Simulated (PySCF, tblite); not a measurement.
**C2H14Ge2N2Si: geometry, infrared bands and NMR shifts**

What infrared bands and NMR shifts should C2H14Ge2N2Si (`CN[Si@@H]([NH][GeH3])[GeH2][CH3]`) show?

Computed with tblite 0.8.0 and PySCF 2.14.0, with density-fitted response routines of our own, on a single molecule in the gas phase. Atoms count from 0, in the outputs and in this text.

## Step 1: Starting geometry

21 atoms, charge 0, multiplicity 1; geometry from: force field or distance geometry start.

Bonds of the start (Å): C0–N1 1.46, N1–Si2 1.78, Si2–N3 1.79, N3–Ge4 1.85, Si2–Ge5 2.31, Ge5–C6 1.95, C0–H7 1.11, C0–H8 1.11, C0–H9 1.12, N1–H10 1.05, Si2–H11 1.48, N3–H12 1.06, Ge4–H13 1.56, Ge4–H14 1.55, Ge4–H15 1.56, Ge5–H16 1.54, Ge5–H17 1.54, C6–H18 1.11, C6–H19 1.11, C6–H20 1.12.

## Step 2: Relaxing the molecule with GFN2-xTB

What the job is given:

```
{"job": {"kind": "relax", "xc": "GFN2-xTB", "basis": "xTB"}, "charge": 0, "multiplicity": 1}
C     -0.606200    -2.873500    -0.077300
N     -0.456200    -1.803700     0.902900
Si    -0.738300    -0.210100     0.152700
N     -0.832800     1.049200     1.423400
Ge    -1.517300     2.597100     0.671500
Ge     0.978100     0.291300    -1.310500
C      2.632400     0.449600    -0.294700
H      0.119600    -2.754200    -0.905300
H     -0.431200    -3.855400     0.411800
H     -1.656000    -2.874400    -0.472300
H      0.541500    -1.817600     1.229600
H     -2.023100    -0.251400    -0.588200
H     -1.548600     0.714900     2.132500
H     -0.484900     3.185100    -0.339400
H     -2.850200     2.295700    -0.065800
H     -1.786400     3.643200     1.790800
H      1.126500    -0.833500    -2.356800
H      0.691200     1.626500    -2.029500
H      2.839900    -0.512500     0.226300
H      3.473000     0.693000    -0.971100
H      2.520100     1.257800     0.469100
```

Started as:

```console
$ OMP_NUM_THREADS=1 python probes_run.py task.json out
```

The driver reads the jobs from task.json and runs them one after another.

The program printed:

```text
step      E/eV     max force
  0    -622.02053    1.733
  1    -622.19111    0.898
  2    -622.29081    0.836
  3    -622.33857    0.581
  4    -622.38146    0.439
  5    -622.40192    0.424
  6    -622.42492    0.393
  7    -622.44836    0.401
  8    -622.47396    0.357
  9    -622.49463    0.376
 10    -622.50874    0.248
 11    -622.51661    0.203
 12    -622.52311    0.232
 13    -622.53076    0.234
 14    -622.53815    0.200
 15    -622.54398    0.165
 16    -622.54825    0.160
 17    -622.55197    0.153
 18    -622.55590    0.178
 19    -622.56025    0.228
 20    -622.56458    0.208
 21    -622.56859    0.161
 22    -622.57228    0.175
 23    -622.57618    0.192
 24    -622.58097    0.247
 25    -622.58636    0.213
 26    -622.59144    0.156
 27    -622.59604    0.147
 28    -622.60069    0.167
 29    -622.60588    0.168
 30    -622.61139    0.161
 31    -622.61560    0.128
 32    -622.61819    0.129
 33    -622.62019    0.143
 34    -622.62179    0.116
 35    -622.62290    0.097
 36    -622.62393    0.093
 37    -622.62482    0.084
 38    -622.62590    0.090
 39    -622.62683    0.098
 40    -622.62799    0.092
 41    -622.62874    0.062
 42    -622.62926    0.056
 43    -622.62972    0.058
 44    -622.63030    0.065
 45    -622.63105    0.073
 46    -622.63191    0.087
 47    -622.63289    0.082
 48    -622.63413    0.087
 49    -622.63569    0.094
 50    -622.63736    0.100
 51    -622.63893    0.098
 52    -622.64035    0.102
 53    -622.64244    0.157
 54    -622.64505    0.170
 55    -622.64774    0.094
 56    -622.64866    0.090
 57    -622.64967    0.104
 58    -622.65053    0.125
 59    -622.65164    0.098
 60    -622.65253    0.056
 61    -622.65289    0.056
 62    -622.65317    0.044
 63    -622.65353    0.057
 64    -622.65401    0.063
 65    -622.65448    0.057
 66    -622.65486    0.045
 67    -622.65518    0.046
 68    -622.65550    0.048
 69    -622.65581    0.043
 70    -622.65600    0.031
 71    -622.65613    0.025
 72    -622.65629    0.030
 73    -622.65654    0.042
 74    -622.65686    0.050
 75    -622.65719    0.042
 76    -622.65749    0.034
 77    -622.65783    0.054
 78    -622.65823    0.063
 79    -622.65866    0.048
 80    -622.65900    0.037
 81    -622.65925    0.037
 82    -622.65952    0.050
 83    -622.65987    0.056
 84    -622.66027    0.045
 85    -622.66063    0.034
 86    -622.66091    0.033
 87    -622.66117    0.036
 88    -622.66146    0.043
 89    -622.66175    0.038
 90    -622.66198    0.022
 91    -622.66212    0.025
 92    -622.66220    0.022
 93    -622.66228    0.018
 94    -622.66239    0.022
 95    -622.66250    0.025
 96    -622.66260    0.022
 97    -622.66267    0.017
 98    -622.66272    0.017
 99    -622.66278    0.017
100    -622.66287    0.022
101    -622.66299    0.026
102    -622.66312    0.023
103    -622.66322    0.018
104    -622.66329    0.018
105    -622.66334    0.017
106    -622.66342    0.020
107    -622.66352    0.029
108    -622.66365    0.026
109    -622.66379    0.029
110    -622.66390    0.025
111    -622.66399    0.021
112    -622.66409    0.019
113    -622.66421    0.021
114    -622.66431    0.018
115    -622.66439    0.019
116    -622.66447    0.021
117    -622.66457    0.019
118    -622.66470    0.022
119    -622.66483    0.023
120    -622.66493    0.022
121    -622.66499    0.019
122    -622.66506    0.016
123    -622.66515    0.018
124    -622.66525    0.024
125    -622.66535    0.023
126    -622.66542    0.014
127    -622.66547    0.015
128    -622.66551    0.014
129    -622.66555    0.011
130    -622.66559    0.012
131    -622.66562    0.013
132    -622.66565    0.013
133    -622.66569    0.015
134    -622.66574    0.018
135    -622.66579    0.016
136    -622.66583    0.014
137    -622.66586    0.012
138    -622.66589    0.012
139    -622.66591    0.014
140    -622.66594    0.011
141    -622.66595    0.008
```

The steps of the relaxation: (not every step is listed)

```
step  energy from step 0 (eV)  largest force (eV/Å)
   0                   0.0000                1.7333
   1                  -0.1706                0.8981
   2                  -0.2703                0.8363
   3                  -0.3180                0.5813
   4                  -0.3609                0.4389
   5                  -0.3814                0.4241
   6                  -0.4044                0.3933
   7                  -0.4278                0.4008
   8                  -0.4534                0.3566
  20                  -0.5440                0.2081
  32                  -0.5977                0.1291
  44                  -0.6098                0.0653
  56                  -0.6281                0.0904
  68                  -0.6350                0.0477
  80                  -0.6385                0.0373
  92                  -0.6417                0.0220
 104                  -0.6428                0.0180
 116                  -0.6439                0.0207
 128                  -0.6450                0.0141
 136                  -0.6453                0.0139
 137                  -0.6453                0.0122
 138                  -0.6454                0.0121
 139                  -0.6454                0.0136
 140                  -0.6454                0.0112
 141                  -0.6454                0.0083
```

Distances of close pairs at the start and the end, largest changes first:

```
   bond  before (Å)  after (Å)  change (Å)
Ge4–H13       1.560      1.492      -0.068
 N1–Si2       1.784      1.723      -0.061
Ge4–H15       1.555      1.498      -0.058
 Si2–N3       1.791      1.734      -0.058
 N3–H12       1.062      1.009      -0.053
Ge4–H14       1.553      1.503      -0.050
 N3–Ge4       1.852      1.806      -0.046
 N1–H10       1.050      1.010      -0.040
```

The end geometry stands in the next job.

## Step 3: Harmonic vibrations with GFN2-xTB

What the job is given:

```
{"job": {"kind": "ir", "xc": "GFN2-xTB", "basis": "xTB"}, "charge": 0, "multiplicity": 1}
C     -0.425813    -2.955644     0.029887
N     -0.821535    -1.791343     0.780682
Si    -0.962895    -0.294111    -0.059749
N     -1.114130     0.885610     1.201541
Ge    -1.304673     2.645119     0.840972
Ge     0.871906     0.250988    -1.416174
C      2.544176     0.653472    -0.440880
H      0.633448    -2.932108    -0.258435
H     -0.610673    -3.862077     0.606744
H     -1.019627    -2.995485    -0.880786
H     -0.375264    -1.770308     1.686492
H     -2.188594    -0.448330    -0.868507
H     -1.658912     0.560341     1.985635
H     -0.106488     3.068454     0.058722
H     -2.546252     2.947410     0.049850
H     -1.366863     3.348690     2.161472
H      1.199791    -0.879758    -2.373061
H      0.641640     1.394344    -2.380580
H      2.866199    -0.211903     0.134698
H      3.351427     0.929734    -1.114295
H      2.384213     1.473848     0.255299
```

The program printed:

```text
mode    cm-1     km/mol
  1      22.9      0.25
  2      43.4      0.03
  3      61.5      1.16
  4      76.0      0.49
  5      83.4      0.41
  6     106.4      1.24
  7     117.3      0.70
  8     123.8      0.20
  9     161.1      1.39
 10     183.4      3.57
 11     223.3      8.30
 12     289.4      9.29
 13     339.7     26.60
 14     347.8      8.48
 15     456.6     81.57
 16     529.5    110.61
 17     542.4     64.00
 18     558.7    122.23
 19     571.6     38.05
 20     577.6     79.29
 21     619.1    190.54
 22     626.5     50.80
 23     675.6    139.00
 24     695.9    365.16
 25     764.1    377.76
 26     804.8    285.59
 27     816.2     64.29
 28     821.1    144.84
 29     829.3    131.61
 30     846.1    123.75
 31     882.4    207.13
 32     910.4    130.25
 33    1058.0     39.51
 34    1113.4      6.98
 35    1128.5    176.22
 36    1152.3     63.67
 37    1325.3      3.26
 38    1345.9     64.27
 39    1423.1      0.83
 40    1464.2      0.11
 41    1466.4      0.32
 42    1494.8      5.56
 43    1497.8      3.59
 44    1860.2    428.98
 45    1926.9    580.97
 46    1943.1    273.42
 47    2016.1    394.73
 48    2070.0    446.24
 49    2115.1    433.29
 50    2875.6     71.22
 51    2989.9     49.13
 52    3000.8     33.54
 53    3005.4     24.37
 54    3012.8     22.21
 55    3024.7     28.33
 56    3425.0      8.15
 57    3433.0      3.95
```

Which atoms move in the most intense modes:

```
cm⁻¹  km/mol                         atoms
 696   365.2                      H11 74 %
 764   377.8  H13 33 %, H15 28 %, H14 19 %
 805   285.6   H19 25 %, C6 11 %, H20 11 %
1860   429.0            H16 63 %, H17 36 %
1927   581.0            H17 61 %, H16 36 %
2016   394.7  H15 57 %, H14 26 %, H13 14 %
2070   446.2            H13 75 %, H15 23 %
2115   433.3                      H11 96 %
```

## Step 4: Shielding tensors: PBE0/pcSseg-1

Same as in step 3 but for these lines:

```diff
@@ -1,2 +1,2 @@
-{"job": {"kind": "ir", "xc": "GFN2-xTB", "basis": "xTB"}, "charge": 0, "multiplicity": 1}
+{"job": {"kind": "nmr", "xc": "PBE0", "basis": "pcSseg-1"}, "charge": 0, "multiplicity": 1}
 C     -0.425813    -2.955644     0.029887
```

Level: GIAO PBE0/pcSseg-1 NMR shielding, non-relativistic, gas phase.

The program printed:

```text
coarse grid: 76456 points
cycle   1  E = -4636.1814261006  dE = -8.530e-01  |g| = 1.310e+00  |ddm| = 4.289e+00
cycle   2  E = -4636.0545804089  dE =  1.268e-01  |g| = 1.451e+00  |ddm| = 1.639e+00
cycle   3  E = -4636.3220988478  dE = -2.675e-01  |g| = 2.211e-01  |ddm| = 1.198e+00
cycle   4  E = -4636.3321006144  dE = -1.000e-02  |g| = 7.962e-02  |ddm| = 2.666e-01
cycle   5  E = -4636.3331334304  dE = -1.033e-03  |g| = 1.242e-02  |ddm| = 7.028e-02
cycle   6  E = -4636.3331654562  dE = -3.203e-05  |g| = 4.965e-03  |ddm| = 1.769e-02
cycle   7  E = -4636.3331701330  dE = -4.677e-06  |g| = 1.060e-03  |ddm| = 5.100e-03
final grid: 157616 points
cycle   8  E = -4636.3331384271  dE =  1.763e-08  |g| = 1.435e-03  |ddm| = 3.638e-03
cycle   9  E = -4636.3331378959  dE =  5.312e-07  |g| = 2.181e-03  |ddm| = 3.160e-03
cycle  10  E = -4636.3331388554  dE = -9.595e-07  |g| = 1.561e-04  |ddm| = 1.943e-03
cycle  11  E = -4636.3331388612  dE = -5.739e-09  |g| = 3.649e-05  |ddm| = 1.861e-04
cycle  12  E = -4636.3331388614  dE = -2.165e-10  |g| = 5.053e-06  |ddm| = 3.517e-05
converged SCF energy = -4636.3331388614

GIAO shielding tensors (ppm)
atom      isotropic    diamagn.    paramagn.     s11        s22        s33       span
  0 C      156.451     244.026     -87.575    130.970    153.821    184.562     53.592
  1 N      248.523     326.662     -78.139    201.455    255.693    288.420     86.965
  2 Si     355.945     881.709    -525.764    301.520    357.313    409.002    107.482
  3 N      268.684     326.464     -57.780    233.711    264.232    308.109     74.398
  4 Ge    1480.626    2755.581   -1274.954   1345.693   1440.328   1655.858    310.165
  5 Ge    1637.053    2761.995   -1124.942   1558.883   1561.629   1790.647    231.764
  6 C      197.444     252.529     -55.085    193.781    198.900    199.652      5.870
  7 H       28.875      30.444      -1.569     22.924     28.909     34.792     11.868
  8 H       28.893      27.073       1.820     23.389     26.539     36.751     13.362
  9 H       29.161      29.097       0.064     25.678     26.568     35.236      9.559
 10 H       32.036      35.820      -3.784     23.231     31.804     41.073     17.843
 11 H       26.059      30.605      -4.546     22.834     23.656     31.689      8.855
 12 H       32.239      32.873      -0.634     21.130     30.550     45.037     23.907
 13 H       27.385      30.365      -2.980     19.449     25.592     37.114     17.666
 14 H       27.116      28.459      -1.343     20.084     22.108     39.157     19.073
 15 H       27.313      28.399      -1.086     20.343     22.258     39.338     18.995
 16 H       28.097      32.111      -4.013     21.880     23.011     39.400     17.520
 17 H       28.194      32.174      -3.980     22.205     22.955     39.422     17.217
 18 H       31.588      32.460      -0.872     25.922     29.142     39.699     13.777
 19 H       31.400      29.334       2.066     25.690     27.631     40.879     15.189
 20 H       31.402      32.624      -1.222     24.974     30.442     38.789     13.814
```

Wall time 2.5 min (1 thread of Arm Neoverse N1, shared host); peak memory 1.1 GiB.

Shifts follow as δ = σ(reference) − σ, with reference shieldings (ppm) from runs at the same level and on the same kind of geometry: 1H TMS 31.72, 13C TMS 186.9, 29Si TMS 349.2, 15N NH3 267.7, 73Ge GeMe4 1331. The references are single molecules in the gas phase, so shifts against H2O, NH3, PH3, H3PO4 or CFCl3 are not on the usual liquid scales and can be off by tens of ppm. Atoms listed in one row are averaged.

```
        atoms                               environment  σ (ppm)  δ (ppm)
           C0                 methyl carbon bonded to N    156.5     30.5
           C6                methyl carbon bonded to Ge    197.4    -10.5
          H11   hydrogen on a silicon bonded to Ge, 2 N    26.06     5.66
H13, H14, H15       hydrogen on a germanium bonded to N    27.27     4.45
          H16   hydrogen on a germanium bonded to C, Si    28.10     3.62
          H17   hydrogen on a germanium bonded to C, Si    28.19     3.52
   H7, H8, H9   hydrogen on a methyl carbon bonded to N    28.98     2.74
H18, H19, H20  hydrogen on a methyl carbon bonded to Ge    31.46     0.25
          H10    hydrogen on a nitrogen bonded to C, Si    32.04    -0.32
          H12   hydrogen on a nitrogen bonded to Ge, Si    32.24    -0.52
           N1               nitrogen bonded to C, Si, H    248.5     19.2
           N3              nitrogen bonded to Ge, Si, H    268.7     -1.0
          Si2              silicon bonded to Ge, 2 N, H    355.9     -6.8
          Ge4                germanium bonded to N, 3 H     1481     -150
          Ge5            germanium bonded to C, Si, 2 H     1637     -306
```

Charges from the same density, by scheme (e):

```
atoms  Mulliken    IAO  Hirshfeld  ESP fit
   C0     -0.12  -0.30      -0.07    -0.10
   N1     -0.68  -0.68      -0.25    -0.60
  Si2      0.96   0.91       0.32     0.34
   N3     -0.88  -0.91      -0.34    -0.72
  Ge4      0.41   0.63       0.35     0.42
  Ge5     -0.17   0.27       0.22     0.40
   C6     -0.54  -0.66      -0.20    -0.42
```

Mayer bond orders: C0–N1 0.99, N1–Si2 0.98, Si2–N3 0.95, N3–Ge4 0.89, Si2–Ge5 0.79, Ge5–C6 0.98.

The fields below are evaluated on a grid from the run's orbitals.

Frontier orbitals at PBE0/pcSseg-1, with the share of their density that lies nearest to each atom:

```
orbital  energy (eV)                                         lies on
   HOMO        -6.55                      N1 49 %; Ge5 10 %; Si2 7 %
   LUMO         0.02  Si2 16 %; H12, H13, H16 about 8 % each; N3 9 %
```

ELF in a plane through or near 7 of the atoms.

Ten even steps from '0' (0.00) to '9' (1.00):
```
0000000000000000000000000000
0000000000000000000000000000
0000000000003410000000000000
0000000000079993000000000000
0000000000179993000000000000
0000000000137863000000000000
0000000000357675000000000000
0000013100026763000000000000
0000289991002442000899500000
0000279994001453003999700000
0000134122344214644786200000
0001341661768405868228872000
0002674214767526767469995000
0001455322475103897118971000
0000000000022001674000000000
0000000000000000000000000000
0000000000000000000000000000
0000000000000000000000000000
0000000000000000000000000000
0000000000000000000000000000
```
The map spans 12.7 Å across and 12.4 Å up, centred on the molecule. Atoms in the plane (x, y in Å): C0 (2.9, -0.9), N1 (1.6, -1.4), N3 (-1.2, -1.4), Ge4 (-2.9, -1.1), H7 (3.0, 0.2), H8 (3.7, -1.4), H19 (-0.4, 3.6).

On the surface of density 0.002 e/bohr³ the electrostatic potential runs from -1.01 V near N1 to 1.45 V near H12.

## Step 5: Outcome

```
                                                              quantity                                                 value
                             strongest single infrared mode (GFN2-xTB)                                 1927 cm⁻¹, 581 km/mol
                                          zero-point energy (GFN2-xTB)                                         94.2 kcal/mol
                                13C shifts against TMS (PBE0/pcSseg-1)                                       30.5, -10.5 ppm
1H shifts against TMS (PBE0/pcSseg-1, means over atoms taken as alike)  5.66, 4.45, 3.62, 3.52, 2.74, 0.25, -0.32, -0.52 ppm
                                15N shifts against NH3 (PBE0/pcSseg-1)                                        19.2, -1.0 ppm
                               29Si shifts against TMS (PBE0/pcSseg-1)                                              -6.8 ppm
                             73Ge shifts against GeMe4 (PBE0/pcSseg-1)                                        -150, -306 ppm
                                 surface potential, least and greatest                                    -1.01 V and 1.45 V
```

Relaxing lowered the energy by 0.645 eV in 141 steps; the close pair that moved most is Ge4–H13, from 1.560 to 1.492 Å. No mode is imaginary among the 57: a minimum at this level. The strongest single mode, at 1927 cm⁻¹, moves mainly H17 and H16. GFN2-xTB is a fitted tight-binding method: band positions and strengths are rough. Its intensities can rank the bands wrongly. C0 (methyl carbon bonded to N) lies farthest downfield among carbon, at 30.5 ppm; deshielded by the electronegative neighbour. At PBE0/pcSseg-1: Shielding is most anisotropic at Ge4 (span 310 ppm, paramagnetic term -1275 ppm). Spin-orbit coupling is left out, which matters for shieldings and couplings at and beside the heavy atoms.
